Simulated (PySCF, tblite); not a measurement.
**C5H13GaOSi: geometry, infrared bands and NMR shifts**

Wanted: the infrared bands and NMR shifts of C5H13GaOSi (`CCC1=[CH][GaH2-][O+]([SiH3])C1`), by calculation.

The runs use tblite 0.8.0 and PySCF 2.14.0, with density-fitted response routines of our own; the level of theory stands in each step. All values are computed, except where a source is named. Atoms are numbered from 0 throughout.

**1. Starting geometry**

21 atoms, charge 0, multiplicity 1; geometry from: force field or distance geometry start.

Bonds of the start (Å): C0–C1 1.50, C1–C2 1.52, C2–C3 1.31, C3–Ga4 2.01, Ga4–O5 1.84, O5–Si6 1.69, O5–C7 1.34, C7–C2 1.43, C0–H8 1.11, C0–H9 1.09, C0–H10 1.09, C1–H11 1.11, C1–H12 1.09, C3–H13 1.09, Ga4–H14 1.61, Ga4–H15 1.59, Si6–H16 1.48, Si6–H17 1.49, Si6–H18 1.49, C7–H19 1.13, C7–H20 1.13.

**2. Geometry optimisation with GFN2-xTB**

The job: settings as JSON, then the geometry in Å.

```
{"job": {"kind": "relax", "xc": "GFN2-xTB", "basis": "xTB"}, "charge": 0, "multiplicity": 1}
C      2.849500     0.656700    -0.310200
C      1.959900    -0.516100    -0.623100
C      0.633300    -0.404600     0.106700
C      0.255300    -1.323500     0.962700
Ga    -1.541800    -0.752300     1.645400
O     -1.541700     0.577600     0.378300
Si    -2.780000     0.487900    -0.762300
C     -0.286500     0.675400    -0.090400
H      2.285400     1.613900    -0.269100
H      3.397100     0.547400     0.628000
H      3.563400     0.757900    -1.130900
H      1.720100    -0.484800    -1.709000
H      2.386600    -1.491500    -0.382300
H      0.755500    -2.228300     1.298500
H     -1.459400    -0.187800     3.146500
H     -2.642900    -1.871400     1.417000
H     -2.568600    -0.656000    -1.677100
H     -4.122600     0.399400    -0.127800
H     -2.680300     1.723700    -1.581200
H     -0.361600     0.856700    -1.201300
H      0.170700     1.636700     0.281400
```

Command:

```bash
> OMP_NUM_THREADS=1 python probes_run.py task.json out
```

The driver reads the jobs from task.json and runs them one after another.

The log of the run:

```text
step      E/eV     max force
  0    -661.45179    5.026
  1    -662.00280    2.031
  2    -662.17087    1.425
  3    -662.30933    0.975
  4    -662.36887    0.688
  5    -662.42560    0.544
  6    -662.46408    0.504
  7    -662.49248    0.473
  8    -662.51590    0.314
  9    -662.53033    0.243
 10    -662.54136    0.253
 11    -662.55126    0.260
 12    -662.56109    0.186
 13    -662.56890    0.193
 14    -662.57424    0.171
 15    -662.57831    0.172
 16    -662.58223    0.163
 17    -662.58581    0.133
 18    -662.58896    0.122
 19    -662.59196    0.145
 20    -662.59498    0.171
 21    -662.59803    0.158
 22    -662.60133    0.131
 23    -662.60510    0.146
 24    -662.60918    0.142
 25    -662.61266    0.118
 26    -662.61483    0.090
 27    -662.61637    0.079
 28    -662.61816    0.105
 29    -662.62041    0.126
 30    -662.62269    0.104
 31    -662.62453    0.095
 32    -662.62605    0.094
 33    -662.62764    0.105
 34    -662.62929    0.109
 35    -662.63056    0.085
 36    -662.63137    0.057
 37    -662.63201    0.055
 38    -662.63268    0.069
 39    -662.63334    0.071
 40    -662.63394    0.052
 41    -662.63448    0.051
 42    -662.63496    0.058
 43    -662.63532    0.054
 44    -662.63559    0.041
 45    -662.63582    0.039
 46    -662.63606    0.035
 47    -662.63630    0.044
 48    -662.63655    0.044
 49    -662.63683    0.047
 50    -662.63717    0.062
 51    -662.63753    0.049
 52    -662.63785    0.046
 53    -662.63809    0.036
 54    -662.63835    0.040
 55    -662.63871    0.051
 56    -662.63915    0.051
 57    -662.63955    0.051
 58    -662.63988    0.042
 59    -662.64022    0.041
 60    -662.64062    0.049
 61    -662.64107    0.057
 62    -662.64150    0.057
 63    -662.64186    0.040
 64    -662.64216    0.038
 65    -662.64240    0.044
 66    -662.64267    0.050
 67    -662.64306    0.062
 68    -662.64377    0.080
 69    -662.64474    0.093
 70    -662.64585    0.103
 71    -662.64694    0.086
 72    -662.64813    0.089
 73    -662.64944    0.101
 74    -662.65089    0.102
 75    -662.65167    0.112
 76    -662.65274    0.078
 77    -662.65329    0.051
 78    -662.65416    0.055
 79    -662.65479    0.066
 80    -662.65595    0.077
 81    -662.65690    0.061
 82    -662.65784    0.062
 83    -662.65877    0.076
 84    -662.65971    0.075
 85    -662.66030    0.085
 86    -662.66129    0.065
 87    -662.66220    0.057
 88    -662.66314    0.068
 89    -662.66436    0.095
 90    -662.66583    0.130
 91    -662.66773    0.132
 92    -662.66995    0.120
 93    -662.67152    0.110
 94    -662.67286    0.059
 95    -662.67375    0.056
 96    -662.67519    0.074
 97    -662.67662    0.087
 98    -662.67904    0.121
 99    -662.68127    0.141
100    -662.68332    0.122
101    -662.68494    0.134
102    -662.68665    0.108
103    -662.68809    0.108
104    -662.68945    0.069
105    -662.69043    0.069
106    -662.69170    0.081
107    -662.69294    0.092
108    -662.69437    0.092
109    -662.69569    0.099
110    -662.69699    0.106
111    -662.69825    0.094
112    -662.69950    0.078
113    -662.70057    0.077
114    -662.70135    0.061
115    -662.70188    0.048
116    -662.70237    0.050
117    -662.70298    0.051
118    -662.70385    0.068
119    -662.70496    0.091
120    -662.70605    0.070
121    -662.70687    0.056
122    -662.70739    0.051
123    -662.70781    0.051
124    -662.70820    0.046
125    -662.70866    0.041
126    -662.70910    0.040
127    -662.70947    0.036
128    -662.70977    0.031
129    -662.71001    0.029
130    -662.71025    0.027
131    -662.71052    0.033
132    -662.71078    0.032
133    -662.71099    0.033
134    -662.71116    0.033
135    -662.71134    0.034
136    -662.71153    0.032
137    -662.71170    0.026
138    -662.71184    0.029
139    -662.71200    0.027
140    -662.71223    0.044
141    -662.71255    0.053
142    -662.71285    0.043
143    -662.71305    0.031
144    -662.71320    0.027
145    -662.71334    0.033
146    -662.71349    0.035
147    -662.71361    0.027
148    -662.71370    0.017
149    -662.71377    0.017
150    -662.71385    0.024
151    -662.71393    0.025
152    -662.71403    0.026
153    -662.71416    0.029
154    -662.71432    0.039
155    -662.71449    0.039
156    -662.71467    0.030
157    -662.71484    0.038
158    -662.71504    0.042
159    -662.71531    0.049
160    -662.71564    0.058
161    -662.71597    0.049
162    -662.71629    0.041
163    -662.71659    0.042
164    -662.71688    0.044
165    -662.71714    0.038
166    -662.71736    0.027
167    -662.71754    0.031
168    -662.71771    0.038
169    -662.71791    0.038
170    -662.71810    0.029
171    -662.71827    0.019
172    -662.71834    0.016
173    -662.71842    0.018
174    -662.71849    0.022
175    -662.71857    0.020
176    -662.71864    0.018
177    -662.71870    0.012
178    -662.71874    0.011
179    -662.71877    0.015
180    -662.71879    0.014
181    -662.71882    0.013
182    -662.71885    0.012
183    -662.71889    0.013
184    -662.71893    0.015
185    -662.71896    0.016
186    -662.71900    0.015
187    -662.71904    0.013
188    -662.71909    0.019
189    -662.71914    0.022
190    -662.71920    0.019
191    -662.71925    0.015
192    -662.71930    0.018
193    -662.71934    0.017
194    -662.71938    0.019
195    -662.71940    0.010
196    -662.71943    0.008
```

Hardware: 1 thread of Arm Neoverse V1, shared host.

Along the way: (not every step is listed)

| step | energy from step 0 (eV) | largest force (eV/Å) |
| --- | --- | --- |
| 0 | 0.0000 | 5.0259 |
| 1 | -0.5510 | 2.0308 |
| 2 | -0.7191 | 1.4252 |
| 3 | -0.8575 | 0.9755 |
| 4 | -0.9171 | 0.6879 |
| 5 | -0.9738 | 0.5435 |
| 6 | -1.0123 | 0.5042 |
| 7 | -1.0407 | 0.4726 |
| 8 | -1.0641 | 0.3136 |
| 26 | -1.1630 | 0.0904 |
| 44 | -1.1838 | 0.0409 |
| 62 | -1.1897 | 0.0573 |
| 80 | -1.2042 | 0.0768 |
| 98 | -1.2273 | 0.1208 |
| 116 | -1.2506 | 0.0502 |
| 134 | -1.2594 | 0.0325 |
| 152 | -1.2622 | 0.0261 |
| 170 | -1.2663 | 0.0293 |
| 188 | -1.2673 | 0.0192 |
| 191 | -1.2675 | 0.0145 |
| 192 | -1.2675 | 0.0184 |
| 193 | -1.2676 | 0.0173 |
| 194 | -1.2676 | 0.0192 |
| 195 | -1.2676 | 0.0102 |
| 196 | -1.2676 | 0.0083 |

Distances of close pairs at the start and the end, largest changes first:

| bond | before (Å) | after (Å) | change (Å) |
| --- | --- | --- | --- |
| Ga4–O5 | 1.837 | 2.117 | +0.280 |
| C2–C7 | 1.432 | 1.509 | +0.076 |
| O5–C7 | 1.343 | 1.418 | +0.074 |
| Ga4–H14 | 1.606 | 1.562 | -0.044 |
| Si6–H17 | 1.488 | 1.453 | -0.035 |
| C7–H20 | 1.128 | 1.098 | -0.029 |
| C7–H19 | 1.128 | 1.099 | -0.029 |
| O5–Si6 | 1.686 | 1.659 | -0.027 |

The next job starts from the end point, and lists it.

**3. Harmonic vibrations with GFN2-xTB**

The job: settings as JSON, then the geometry in Å.

```
{"job": {"kind": "ir", "xc": "GFN2-xTB", "basis": "xTB"}, "charge": 0, "multiplicity": 1}
C      2.838880     0.747127    -0.176712
C      2.083224    -0.517802    -0.590573
C      0.718806    -0.586748     0.047440
C      0.431925    -1.248979     1.170310
Ga    -1.472863    -1.075912     1.739763
O     -1.592885     0.123900    -0.000730
Si    -2.940533     0.893436    -0.585829
C     -0.349239     0.194101    -0.677540
H      2.319979     1.640881    -0.516120
H      2.929371     0.792554     0.906031
H      3.837115     0.745203    -0.608992
H      1.986345    -0.539495    -1.679581
H      2.663508    -1.389457    -0.282656
H      1.253266    -1.791200     1.634449
H     -1.936590    -0.061923     2.833287
H     -2.549389    -2.160271     1.418182
H     -3.188538     0.339346    -1.920184
H     -3.927873     0.554928     0.424538
H     -2.594387     2.315298    -0.676138
H     -0.470690    -0.204617    -1.694240
H     -0.048350     1.246573    -0.765176
```

The log of the run:

```text
mode    cm-1     km/mol
  1      43.8      0.39
  2      57.1      0.24
  3      78.5      0.76
  4      99.8      0.08
  5     119.0      0.16
  6     181.2      1.54
  7     189.4      1.33
  8     213.4     15.88
  9     249.7      5.85
 10     255.5      7.78
 11     350.0      2.13
 12     355.9      4.16
 13     409.9     65.41
 14     431.1    100.33
 15     516.7    223.40
 16     525.8     66.19
 17     601.9     11.57
 18     609.0     51.08
 19     648.7     60.26
 20     725.9    187.09
 21     742.3    188.72
 22     771.3    460.01
 23     785.5    442.84
 24     799.8     47.56
 25     812.4     39.26
 26     820.0     13.80
 27     884.0     13.91
 28     980.3     15.35
 29     992.2     39.28
 30    1058.3     86.27
 31    1076.8     41.31
 32    1080.0      1.76
 33    1107.3     14.91
 34    1217.6      5.72
 35    1226.6      0.37
 36    1274.5      2.20
 37    1317.4      0.18
 38    1332.2      1.91
 39    1408.8      1.32
 40    1461.0      1.07
 41    1483.6      1.06
 42    1499.7      4.04
 43    1503.6      1.38
 44    1631.6     74.66
 45    1650.2    201.18
 46    1663.3    678.66
 47    2236.5    318.73
 48    2246.1    115.50
 49    2352.5    176.78
 50    2870.2     38.22
 51    2899.8     37.63
 52    2956.2     45.86
 53    2971.4     45.45
 54    2987.1     30.09
 55    3030.3     56.33
 56    3034.1     45.08
 57    3041.4     22.41
```

Which atoms move in the most intense modes:

```csv
cm⁻¹,km/mol,atoms
517,223.4,"H14 33 %, H15 32 %, C2 17 %"
726,187.1,"H17 60 %, H16 17 %, H18 17 %"
742,188.7,"H15 42 %, H14 41 %"
771,460.0,"H16 36 %, H18 36 %"
786,442.8,"O5 33 %, Si6 25 %"
1650,201.2,"C2 38 %, C3 24 %, H14 19 %, H15 15 %"
1663,678.7,"H15 53 %, H14 45 %"
2236,318.7,"H18 56 %, H16 40 %"
```

**4. Nuclear shieldings: PBE0/pcSseg-1**

The job, as its differences from that of step 3:

```diff
@@ -1,2 +1,2 @@
-{"job": {"kind": "ir", "xc": "GFN2-xTB", "basis": "xTB"}, "charge": 0, "multiplicity": 1}
+{"job": {"kind": "nmr", "xc": "PBE0", "basis": "pcSseg-1"}, "charge": 0, "multiplicity": 1}
 C      2.838880     0.747127    -0.176712
```

Level: GIAO PBE0/pcSseg-1 NMR shielding, non-relativistic, gas phase.

The log of the run:

```text
coarse grid: 77048 points
cycle   1  E = -2486.8257980008  dE =  2.517e-01  |g| = 1.129e+00  |ddm| = 4.186e+00
cycle   2  E = -2486.6946497854  dE =  1.311e-01  |g| = 1.422e+00  |ddm| = 1.544e+00
cycle   3  E = -2486.9656914310  dE = -2.710e-01  |g| = 1.820e-01  |ddm| = 1.031e+00
cycle   4  E = -2486.9710405727  dE = -5.349e-03  |g| = 7.728e-02  |ddm| = 1.656e-01
cycle   5  E = -2486.9719420335  dE = -9.015e-04  |g| = 1.271e-02  |ddm| = 6.458e-02
cycle   6  E = -2486.9719704909  dE = -2.846e-05  |g| = 6.449e-03  |ddm| = 1.675e-02
cycle   7  E = -2486.9719802358  dE = -9.745e-06  |g| = 1.178e-03  |ddm| = 6.471e-03
final grid: 162304 points
cycle   8  E = -2486.9720496504  dE =  3.161e-07  |g| = 1.787e-03  |ddm| = 3.467e-03
cycle   9  E = -2486.9720481459  dE =  1.504e-06  |g| = 3.053e-03  |ddm| = 4.191e-03
cycle  10  E = -2486.9720503935  dE = -2.248e-06  |g| = 2.379e-04  |ddm| = 2.734e-03
cycle  11  E = -2486.9720504060  dE = -1.247e-08  |g| = 5.096e-05  |ddm| = 2.340e-04
cycle  12  E = -2486.9720504064  dE = -4.279e-10  |g| = 8.539e-06  |ddm| = 3.910e-05
converged SCF energy = -2486.9720504064

GIAO shielding tensors (ppm)
atom      isotropic    diamagn.    paramagn.     s11        s22        s33       span
  0 C      168.090     246.721     -78.631    151.316    167.477    185.478     34.162
  1 C      153.743     246.388     -92.645    139.963    147.922    173.343     33.381
  2 C       28.754     262.720    -233.965    -99.811     56.103    129.971    229.782
  3 C       43.284     256.250    -212.966    -62.837     39.958    152.730    215.568
  4 Ga    1367.344    2637.663   -1270.319   1274.235   1358.327   1469.471    195.237
  5 O      332.231     404.888     -72.657    308.459    343.123    345.110     36.651
  6 Si     370.966     880.162    -509.195    328.773    333.184    450.943    122.170
  7 C      109.059     250.413    -141.354     72.310     95.623    159.244     86.933
  8 H       30.623      30.755      -0.132     25.852     30.491     35.525      9.673
  9 H       30.637      29.986       0.651     26.792     29.503     35.617      8.825
 10 H       30.501      27.473       3.028     26.305     27.269     37.930     11.625
 11 H       29.866      31.225      -1.359     26.148     29.266     34.184      8.036
 12 H       29.297      31.212      -1.915     24.871     28.713     34.307      9.435
 13 H       24.957      33.093      -8.137     22.656     24.501     27.714      5.058
 14 H       26.278      29.608      -3.330     19.913     22.733     36.187     16.274
 15 H       26.263      29.426      -3.163     19.735     22.779     36.276     16.541
 16 H       26.771      29.121      -2.351     23.424     24.767     32.121      8.697
 17 H       26.439      29.094      -2.654     21.687     26.227     31.404      9.717
 18 H       26.770      29.350      -2.580     23.342     24.956     32.012      8.669
 19 H       27.266      32.981      -5.715     22.286     27.682     31.829      9.542
 20 H       26.992      33.822      -6.830     21.524     27.233     32.220     10.696
```

It took 78 s on 1 thread of Arm Neoverse V1, shared host; peak memory 1 GiB.

Shifts follow as δ = σ(reference) − σ, with reference shieldings (ppm) from runs at the same level and on the same kind of geometry: 1H TMS 31.72, 13C TMS 186.9, 29Si TMS 349.2, 17O H2O 336.1. The references are single molecules in the gas phase, so shifts against H2O, NH3, PH3, H3PO4 or CFCl3 are not on the usual liquid scales and can be off by tens of ppm. Atoms listed in one row are averaged.

| atoms | environment | σ (ppm) | δ (ppm) |
| --- | --- | --- | --- |
| C2 | fully substituted alkene carbon | 28.8 | 158.2 |
| C3 | alkene CH | 43.3 | 143.6 |
| C7 | allylic sp3 CH2 bonded to O | 109.1 | 77.9 |
| C1 | allylic sp3 CH2 | 153.7 | 33.2 |
| C0 | methyl carbon | 168.1 | 18.8 |
| H13 | hydrogen on an alkene CH | 24.96 | 6.76 |
| H14, H15 | hydrogen on a Ga bonded to C, O, in a 5-membered ring | 26.27 | 5.45 |
| H16, H17, H18 | hydrogen on a silicon bonded to O | 26.66 | 5.06 |
| H19, H20 | hydrogen on an allylic sp3 CH2 bonded to O | 27.13 | 4.59 |
| H11, H12 | hydrogen on an allylic sp3 CH2 | 29.58 | 2.14 |
| H8, H9, H10 | hydrogen on a methyl carbon | 30.59 | 1.13 |
| Ga4 | Ga bonded to C, O, 2 H, in a 5-membered ring | 1367 | – |
| O5 | donor oxygen of a Lewis adduct | 332.2 | 3.8 |
| Si6 | silicon bonded to O, 3 H | 371.0 | -21.8 |

The run also stored atomic charges by several schemes (e):

```
atoms  Mulliken    IAO  Hirshfeld  ESP fit
   C0     -0.27  -0.41      -0.12    -0.19
   C1     -0.15  -0.26      -0.07     0.07
   C2     -0.40   0.00      -0.01     0.09
   C3     -0.35  -0.43      -0.19    -0.67
  Ga4      0.68   0.45       0.30     0.76
   O5     -0.78  -0.56      -0.15    -0.26
  Si6      0.71   0.86       0.42     0.59
   C7      0.23  -0.06       0.02    -0.15
```

Mayer bond orders: C0–C1 1.04, C1–C2 1.04, C2–C3 1.90, C3–Ga4 0.75, Ga4–O5 0.18, O5–Si6 0.80, O5–C7 0.79, C7–C2 1.01.

Ring of atoms C2, C3, Ga4, O5, C7: NICS(0) -3.4, NICS(1) -2.4, NICS(1)zz -1.0 ppm (means of both faces).

Orbitals, density, ELF and potential are computed afterwards from the orbital file.

Frontier orbitals at PBE0/pcSseg-1, with the share of their density that lies nearest to each atom:

```csv
orbital,energy (eV),lies on
HOMO,-6.73,"C2, C3 about 23 % each; H14, H15 about 17 % each"
LUMO,-0.50,"Si6 19 %; H16, H17, H18 about 16 % each; O5 9 %"
```

ELF in a plane through or near 6 of the atoms.

Ten even steps from ' ' (0.00) to '@' (1.00):
```
                                                        
                                                        
                                                        
                  ::##%%++....    ..--++==::            
                  ##@@@@@@++++--....++%%%%++..          
                  ++@@@@@@##%%--::--::%%%%**..          
                    ==%%--**@@--==**..++**--            
              ..::    ++++::##==..::..::..              
              ..++--==++++##::  ::==::      ::--        
          ..  ::**++##**::**++::######::--@@@@@@##      
      ..**##++==%%**++****@@--**##::%%--++@@@@@@%%..    
      --@@@@%%++**++--  ::++::--**##++::::**@@%%==      
      ..##@@##::..      --##%%++..::  ++--..--..        
        ..==::          ::##**--    ::..::--..          
                          ::..      ::--==::..          
                                    ......              
                                                        
                                                        
                                                        
                                                        
```
The map spans 13.1 Å across and 10.1 Å up, centred on the molecule. Atoms in the plane (x, y in Å): C2 (-0.7, 0.5), C3 (-0.4, 1.7), O5 (1.6, -0.2), Si6 (2.9, -1.2), C7 (0.3, -0.7), H13 (-1.2, 2.5).

log10 of the density (e/Å³) in the same plane.

Ten even steps from '0' (-4.0) to '9' (1.5):
```
0000000000000000000000000000
0000000000011111122211000000
0000000001222222233322100000
0000000013444444444443210000
0000000124566655566554310000
0000001134677766787654320000
0000012334577977897654321000
0000123445567876776543321000
0001234566678765666544432100
0012345677778766787655543210
0012456677767777897666654210
0013466666656797777776653210
0012455555445676556886543200
0001344444434565456665532100
0000122232223444345555421000
0000011111112232234444321000
0000000000000011122332210000
0000000000000000011111000000
0000000000000000000000000000
0000000000000000000000000000
```
The map spans 13.1 Å across and 10.1 Å up, centred on the molecule. Atoms in the plane (x, y in Å): C2 (-0.7, 0.5), C3 (-0.4, 1.7), O5 (1.6, -0.2), Si6 (2.9, -1.2), C7 (0.3, -0.7), H13 (-1.2, 2.5).

On the surface of density 0.002 e/bohr³ the electrostatic potential runs from -1.04 to 1.70 V.

**5. What came out**

| quantity | value |
| --- | --- |
| strongest single infrared mode (GFN2-xTB) | 1663 cm⁻¹, 679 km/mol |
| zero-point energy (GFN2-xTB) | 97.0 kcal/mol |
| 13C shifts against TMS (PBE0/pcSseg-1) | 158.2, 143.6, 77.9, 33.2, 18.8 ppm |
| 1H shifts against TMS (PBE0/pcSseg-1, means over atoms taken as alike) | 6.76, 5.45, 5.06, 4.59, 2.14, 1.13 ppm |
| 17O shifts against H2O (PBE0/pcSseg-1) | 3.8 ppm |
| 29Si shifts against TMS (PBE0/pcSseg-1) | -21.8 ppm |
| shieldings of Ga (PBE0/pcSseg-1) | Ga4 1367.3 ppm |
| surface potential, least and greatest | -1.04 V and 1.70 V |

Over 196 steps the energy fell by 1.268 eV; of the close pairs, Ga4–O5 changed most, 1.837 to 2.117 Å. No mode is imaginary among the 57: a minimum at this level. The strongest single mode, at 1663 cm⁻¹, moves mainly H15 and H14. Unscaled tight-binding wavenumbers are off by several per cent, some by more. Its intensities can rank the bands wrongly. H13 (hydrogen on an alkene CH) lies farthest downfield among hydrogen, at 6.76 ppm; olefinic region. At PBE0/pcSseg-1: Shielding is most anisotropic at C2 (span 230 ppm, paramagnetic term -234 ppm). By nearest atom (PBE0/pcSseg-1), the HOMO sits on C2, C3 about 23 % each; H14, H15 about 17 % each and the LUMO on Si6 19 %; H16, H17, H18 about 16 % each. Spin-orbit coupling is left out, which matters for shieldings and couplings at and beside the heavy atoms.
